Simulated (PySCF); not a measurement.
# C4H8Si: core binding energies at several levels of theory, part 2 of 4

PySCF 2.14.0. Atoms count from 0. Earlier steps stand in the parts before.

### 5 X-ray photoelectron lines: PBE0, X2C

What the job is given:

```
{"job": {"kind": "xps", "xc": "PBE0"}, "charge": 0, "multiplicity": 1}
C      1.743810    -0.942335     0.373171
C      0.903176    -0.422644    -0.770043
C      0.357758     0.956438    -0.791631
C     -0.535929     0.031517    -0.556961
Si    -2.258098    -0.512519    -0.180505
H      2.815679    -0.752445     0.198791
H      1.619051    -2.030300     0.497709
H      1.463964    -0.457975     1.321670
H      1.139873    -0.898407    -1.737084
H      0.576269     2.017512    -0.898407
H     -2.720347    -1.464924    -1.235199
H     -2.282225    -1.220090     1.135408
H     -3.183289     0.658322    -0.127690
```

Method: delta-SCF UKS PBE0, pcX-2 on the ionised atom, pcseg-1 elsewhere, spin-free X2C.

Standard output:

```text
ground state, core basis on atom 0 (C), 145 functions
  cycle   1  E = -446.87658397  |g| = 3.20e-01
  cycle   2  E = -446.87100246  |g| = 3.57e-01
  cycle   3  E = -446.90510038  |g| = 4.53e-02
  cycle   4  E = -446.90533463  |g| = 3.30e-02
  cycle   5  E = -446.90559705  |g| = 8.18e-03
  cycle   6  E = -446.90561380  |g| = 1.99e-03
  cycle   7  E = -446.90561440  |g| = 3.02e-04
  E(ground) = -446.90538298 Eh
hole in C 1s of atom 0
  cycle   1  E = -435.69878459  |g| = 1.51e+00
  cycle   2  E = -435.34076204  |g| = 1.59e+00
  cycle   3  E = -436.21752716  |g| = 2.72e-01
  cycle   4  E = -436.24291725  |g| = 1.18e-01
  cycle   5  E = -436.24988272  |g| = 2.25e-02
  cycle   6  E = -436.25007140  |g| = 1.14e-02
  cycle   7  E = -436.25013688  |g| = 2.99e-03
  cycle   8  E = -436.25014243  |g| = 1.49e-03
  cycle   9  E = -436.25014505  |g| = 5.32e-04
  cycle  10  E = -436.25014549  |g| = 1.31e-04
  E(ion) = -436.24991829 Eh   <S^2> = 0.7630   hole on atom = 1.000   binding energy = 289.950 eV
ground state, core basis on atom 1 (C), 145 functions
  cycle   1  E = -446.90820831  |g| = 5.91e-02
  cycle   2  E = -446.90819186  |g| = 1.78e-02
  cycle   3  E = -446.90819213  |g| = 1.76e-02
  cycle   4  E = -446.90826579  |g| = 1.34e-03
  cycle   5  E = -446.90826664  |g| = 3.46e-04
  E(ground) = -446.90802389 Eh
hole in C 1s of atom 1
  cycle   1  E = -435.66563269  |g| = 1.52e+00
  cycle   2  E = -435.03897270  |g| = 1.82e+00
  cycle   3  E = -436.19746540  |g| = 2.95e-01
  cycle   4  E = -436.23160248  |g| = 8.13e-02
  cycle   5  E = -436.23455282  |g| = 2.90e-02
  cycle   6  E = -436.23499114  |g| = 8.97e-03
  cycle   7  E = -436.23502813  |g| = 3.99e-03
  cycle   8  E = -436.23503899  |g| = 1.28e-03
  cycle   9  E = -436.23504180  |g| = 4.97e-04
  E(ion) = -436.23475136 Eh   <S^2> = 0.7655   hole on atom = 1.000   binding energy = 290.435 eV
ground state, core basis on atom 2 (C), 145 functions
  cycle   1  E = -446.90839571  |g| = 6.02e-02
  cycle   2  E = -446.90829925  |g| = 2.70e-02
  cycle   3  E = -446.90827273  |g| = 2.88e-02
  cycle   4  E = -446.90847173  |g| = 5.08e-03
  cycle   5  E = -446.90847773  |g| = 2.18e-04
  E(ground) = -446.90827196 Eh
hole in C 1s of atom 2
  cycle   1  E = -435.66638277  |g| = 1.52e+00
  cycle   2  E = -434.82277827  |g| = 1.90e+00
  cycle   3  E = -436.18370176  |g| = 3.55e-01
  cycle   4  E = -436.23684106  |g| = 1.50e-01
  cycle   5  E = -436.24624648  |g| = 4.83e-02
  cycle   6  E = -436.24764146  |g| = 1.17e-02
  cycle   7  E = -436.24775149  |g| = 5.72e-03
  cycle   8  E = -436.24781378  |g| = 3.04e-03
  cycle   9  E = -436.24784940  |g| = 2.11e-03
  cycle  10  E = -436.24786032  |g| = 9.48e-04
  cycle  11  E = -436.24786029  |g| = 2.32e-04
  E(ion) = -436.24765197 Eh   <S^2> = 0.7922   hole on atom = 1.000   binding energy = 290.090 eV
ground state, core basis on atom 3 (C), 145 functions
  cycle   1  E = -446.90911834  |g| = 6.09e-02
  cycle   2  E = -446.90882828  |g| = 4.00e-02
  cycle   3  E = -446.90886577  |g| = 3.82e-02
  cycle   4  E = -446.90923194  |g| = 9.62e-04
  cycle   5  E = -446.90923154  |g| = 1.63e-04
  E(ground) = -446.90901258 Eh
hole in C 1s of atom 3
  cycle   1  E = -435.67883547  |g| = 1.53e+00
  cycle   2  E = -434.85658931  |g| = 1.92e+00
  cycle   3  E = -436.17346875  |g| = 4.38e-01
  cycle   4  E = -436.23648834  |g| = 2.22e-01
  cycle   5  E = -436.26028264  |g| = 4.15e-02
  cycle   6  E = -436.26124210  |g| = 1.06e-02
  cycle   7  E = -436.26134757  |g| = 5.51e-03
  cycle   8  E = -436.26142341  |g| = 3.03e-03
  cycle   9  E = -436.26146655  |g| = 2.05e-03
  cycle  10  E = -436.26147628  |g| = 8.54e-04
  cycle  11  E = -436.26147745  |g| = 2.28e-04
  E(ion) = -436.26125491 Eh   <S^2> = 0.7946   hole on atom = 1.000   binding energy = 289.740 eV
ground state, core basis on atom 4 (Si), 156 functions
  cycle   1  E = -446.97189790  |g| = 2.09e-01
  cycle   2  E = -446.97192130  |g| = 3.22e-02
  cycle   3  E = -446.97183297  |g| = 3.31e-02
  cycle   4  E = -446.97206173  |g| = 1.03e-02
  cycle   5  E = -446.97208727  |g| = 1.72e-03
  cycle   6  E = -446.97208767  |g| = 1.30e-04
  E(ground) = -446.97187856 Eh
hole in Si 1s of atom 4
  cycle   1  E = -378.11294712  |g| = 4.38e+00
  cycle   2  E = -378.38065783  |g| = 1.96e+00
  cycle   3  E = -378.79214821  |g| = 8.36e-01
  cycle   4  E = -379.08673119  |g| = 4.47e-01
  cycle   5  E = -379.18461959  |g| = 1.12e-01
  cycle   6  E = -379.19046048  |g| = 3.43e-02
  cycle   7  E = -379.19106894  |g| = 6.50e-03
  cycle   8  E = -379.19109166  |g| = 1.54e-03
  cycle   9  E = -379.19109268  |g| = 4.31e-04
  E(ion) = -379.19090117 Eh   <S^2> = 0.7519   hole on atom = 1.000   binding energy = 1844.414 eV
hole in Si 2p of atom 4
  cycle   1  E = -442.72330228  |g| = 1.22e+00
  cycle   2  E = -442.65639412  |g| = 1.01e+00
  cycle   3  E = -442.95758948  |g| = 4.10e-01
  cycle   4  E = -443.04457273  |g| = 1.24e-01
  cycle   5  E = -443.05079352  |g| = 4.82e-02
  cycle   6  E = -443.05197363  |g| = 1.18e-02
  cycle   7  E = -443.05205244  |g| = 1.42e-03
  cycle   8  E = -443.05205421  |g| = 8.08e-04
  cycle   9  E = -443.05205439  |g| = 2.41e-04
  E(ion) = -443.05184665 Eh   <S^2> = 0.7527   hole on atom = 1.002   binding energy = 106.670 eV
  2p3/2 = 106.457 eV   2p1/2 = 107.073 eV
```

Wall time 41 s (1 thread of Arm Neoverse V1, shared host); peak memory 0.65 GiB.

The holes in one table. −ε is the ground-state orbital energy:

| hole | stands for | environment | ΔSCF (eV; 2p as the shell's mean) | −ε (eV) | ⟨S²⟩ |
| --- | --- | --- | --- | --- | --- |
| C1s on C0 | C0 | methyl carbon | 289.95 | 278.0 | 0.763 |
| C1s on C1 | C1 | three-membered-ring carbon | 290.43 | 279.0 | 0.766 |
| C1s on C2 | C2 | alkene CH | 290.09 | 278.9 | 0.792 |
| C1s on C3 | C3 | fully substituted alkene carbon | 289.74 | 278.6 | 0.795 |
| Si1s on Si4 | Si4 | silicon bonded to C, 3 H | 1844.41 | 1806.7 | 0.752 |
| Si2p on Si4 | Si4 | silicon bonded to C, 3 H | 106.66 | 99.6 | 0.753 |

With the spin-orbit splitting: Si4 2p3/2 106.46, 2p1/2 107.07 eV. The table gives each 2p level as the mean over the whole 2p shell (two parts 2p3/2, one part 2p1/2), which differs a little from the single hole in the log.

### 6 Core holes by ΔSCF: PBE, X2C

Same as in step 5 but for these lines:

```diff
@@ -1,2 +1,2 @@
-{"job": {"kind": "xps", "xc": "PBE0"}, "charge": 0, "multiplicity": 1}
+{"job": {"kind": "xps", "xc": "PBE"}, "charge": 0, "multiplicity": 1}
 C      1.743810    -0.942335     0.373171
```

Method: delta-SCF UKS PBE, pcX-2 on the ionised atom, pcseg-1 elsewhere, spin-free X2C.

Standard output:

```text
ground state, core basis on atom 0 (C), 145 functions
  cycle   1  E = -446.79442617  |g| = 4.73e-01
  cycle   2  E = -446.69939685  |g| = 7.50e-01
  cycle   3  E = -446.85644553  |g| = 9.41e-02
  cycle   4  E = -446.85769789  |g| = 6.39e-02
  cycle   5  E = -446.85865201  |g| = 2.34e-02
  cycle   6  E = -446.85879663  |g| = 4.90e-03
  cycle   7  E = -446.85880260  |g| = 1.01e-03
  cycle   8  E = -446.85880390  |g| = 3.97e-04
  E(ground) = -446.85848278 Eh
hole in C 1s of atom 0
  cycle   1  E = -435.66381896  |g| = 1.52e+00
  cycle   2  E = -434.67307239  |g| = 2.04e+00
  cycle   3  E = -436.14177907  |g| = 3.99e-01
  cycle   4  E = -436.17578977  |g| = 2.81e-01
  cycle   5  E = -436.21533822  |g| = 5.23e-02
  cycle   6  E = -436.21574306  |g| = 4.11e-02
  cycle   7  E = -436.21663313  |g| = 5.98e-03
  cycle   8  E = -436.21664807  |g| = 2.52e-03
  cycle   9  E = -436.21665304  |g| = 4.54e-04
  E(ion) = -436.21633721 Eh   <S^2> = 0.7605   hole on atom = 1.000   binding energy = 289.588 eV
ground state, core basis on atom 1 (C), 145 functions
  cycle   1  E = -446.86060153  |g| = 7.34e-02
  cycle   2  E = -446.86047500  |g| = 2.85e-02
  cycle   3  E = -446.86032991  |g| = 3.71e-02
  cycle   4  E = -446.86066954  |g| = 4.21e-03
  cycle   5  E = -446.86067401  |g| = 1.30e-03
  cycle   6  E = -446.86067406  |g| = 3.73e-04
  E(ground) = -446.86034333 Eh
hole in C 1s of atom 1
  cycle   1  E = -435.63145029  |g| = 1.53e+00
  cycle   2  E = -434.18284383  |g| = 2.31e+00
  cycle   3  E = -436.13792331  |g| = 3.74e-01
  cycle   4  E = -436.19288209  |g| = 1.33e-01
  cycle   5  E = -436.19954130  |g| = 6.37e-02
  cycle   6  E = -436.20161765  |g| = 2.22e-02
  cycle   7  E = -436.20186687  |g| = 7.02e-03
  cycle   8  E = -436.20189331  |g| = 1.37e-03
  cycle   9  E = -436.20189536  |g| = 3.13e-04
  E(ion) = -436.20150538 Eh   <S^2> = 0.7623   hole on atom = 1.000   binding energy = 290.042 eV
ground state, core basis on atom 2 (C), 145 functions
  cycle   1  E = -446.86098109  |g| = 7.51e-02
  cycle   2  E = -446.86037885  |g| = 5.30e-02
  cycle   3  E = -446.85973114  |g| = 7.24e-02
  cycle   4  E = -446.86104820  |g| = 1.47e-02
  cycle   5  E = -446.86110389  |g| = 7.50e-04
  cycle   6  E = -446.86110628  |g| = 3.17e-04
  E(ground) = -446.86082225 Eh
hole in C 1s of atom 2
  cycle   1  E = -435.63326235  |g| = 1.53e+00
  cycle   2  E = -433.53423774  |g| = 2.45e+00
  cycle   3  E = -436.07787411  |g| = 4.61e-01
  cycle   4  E = -436.12989125  |g| = 3.83e-01
  cycle   5  E = -436.19684893  |g| = 1.91e-01
  cycle   6  E = -436.21451145  |g| = 2.78e-02
  cycle   7  E = -436.21488586  |g| = 1.10e-02
  cycle   8  E = -436.21495002  |g| = 2.07e-03
  cycle   9  E = -436.21495403  |g| = 8.09e-04
  cycle  10  E = -436.21495384  |g| = 6.36e-04
  cycle  11  E = -436.21495368  |g| = 1.97e-04
  E(ion) = -436.21466183 Eh   <S^2> = 0.7774   hole on atom = 1.000   binding energy = 289.697 eV
ground state, core basis on atom 3 (C), 145 functions
  cycle   1  E = -446.86141354  |g| = 7.55e-02
  cycle   2  E = -446.86026183  |g| = 7.07e-02
  cycle   3  E = -446.86000313  |g| = 7.72e-02
  cycle   4  E = -446.86156324  |g| = 6.74e-03
  cycle   5  E = -446.86157655  |g| = 3.59e-04
  E(ground) = -446.86126957 Eh
hole in C 1s of atom 3
  cycle   1  E = -435.64370018  |g| = 1.54e+00
  cycle   2  E = -434.00586474  |g| = 2.37e+00
  cycle   3  E = -436.07079177  |g| = 5.71e-01
  cycle   4  E = -436.13494677  |g| = 4.18e-01
  cycle   5  E = -436.21843173  |g| = 1.15e-01
  cycle   6  E = -436.22606736  |g| = 2.79e-02
  cycle   7  E = -436.22643205  |g| = 1.03e-02
  cycle   8  E = -436.22649116  |g| = 2.98e-03
  cycle   9  E = -436.22649794  |g| = 1.38e-03
  cycle  10  E = -436.22650151  |g| = 6.84e-04
  cycle  11  E = -436.22650084  |g| = 2.03e-04
  E(ion) = -436.22618863 Eh   <S^2> = 0.7789   hole on atom = 1.000   binding energy = 289.395 eV
ground state, core basis on atom 4 (Si), 156 functions
  cycle   1  E = -446.92555153  |g| = 2.67e-01
  cycle   2  E = -446.92549434  |g| = 4.74e-02
  cycle   3  E = -446.92512204  |g| = 5.47e-02
  cycle   4  E = -446.92561210  |g| = 2.69e-02
  cycle   5  E = -446.92579068  |g| = 5.71e-03
  cycle   6  E = -446.92580085  |g| = 6.30e-04
  cycle   7  E = -446.92580120  |g| = 1.17e-04
  E(ground) = -446.92551844 Eh
hole in Si 1s of atom 4
  cycle   1  E = -378.09982833  |g| = 4.42e+00
  cycle   2  E = -376.93985933  |g| = 2.73e+00
  cycle   3  E = -377.34550755  |g| = 1.65e+00
  cycle   4  E = -378.94361994  |g| = 6.62e-01
  cycle   5  E = -379.06885230  |g| = 4.77e-01
  cycle   6  E = -379.17549275  |g| = 1.47e-01
  cycle   7  E = -379.18687853  |g| = 2.99e-02
  cycle   8  E = -379.18734046  |g| = 9.41e-03
  cycle   9  E = -379.18738712  |g| = 2.57e-03
  cycle  10  E = -379.18739110  |g| = 7.26e-04
  cycle  11  E = -379.18739101  |g| = 3.04e-04
  E(ion) = -379.18713360 Eh   <S^2> = 0.7514   hole on atom = 1.000   binding energy = 1843.255 eV
hole in Si 2p of atom 4
  cycle   1  E = -442.68613340  |g| = 1.23e+00
  cycle   2  E = -441.77740110  |g| = 1.63e+00
  cycle   3  E = -442.66640720  |g| = 7.62e-01
  cycle   4  E = -442.96626330  |g| = 3.19e-01
  cycle   5  E = -443.00146573  |g| = 1.74e-01
  cycle   6  E = -443.01671195  |g| = 4.71e-02
  cycle   7  E = -443.01806637  |g| = 7.70e-03
  cycle   8  E = -443.01808964  |g| = 4.13e-03
  cycle   9  E = -443.01809732  |g| = 8.74e-04
  cycle  10  E = -443.01809855  |g| = 2.73e-04
  E(ion) = -443.01782064 Eh   <S^2> = 0.7517   hole on atom = 1.002   binding energy = 106.334 eV
  2p3/2 = 106.118 eV   2p1/2 = 106.741 eV
```

Run time: 23 s. Hardware: 1 thread of Arm Neoverse V1, shared host; peak memory 0.6 GiB.

Binding energies by hole, beside the orbital energy of the ground state; the difference holds orbital relaxation and, for a density functional, its self-interaction error:

| hole | stands for | environment | ΔSCF (eV; 2p as the shell's mean) | −ε (eV) | ⟨S²⟩ |
| --- | --- | --- | --- | --- | --- |
| C1s on C0 | C0 | methyl carbon | 289.59 | 268.8 | 0.761 |
| C1s on C1 | C1 | three-membered-ring carbon | 290.04 | 269.7 | 0.762 |
| C1s on C2 | C2 | alkene CH | 289.70 | 269.6 | 0.777 |
| C1s on C3 | C3 | fully substituted alkene carbon | 289.40 | 269.4 | 0.779 |
| Si1s on Si4 | Si4 | silicon bonded to C, 3 H | 1843.26 | 1783.5 | 0.751 |
| Si2p on Si4 | Si4 | silicon bonded to C, 3 H | 106.33 | 94.1 | 0.752 |

With the spin-orbit splitting: Si4 2p3/2 106.12, 2p1/2 106.74 eV. The table gives each 2p level as the mean over the whole 2p shell (two parts 2p3/2, one part 2p1/2), which differs a little from the single hole in the log.

(Part 2 of 4 ends here.)
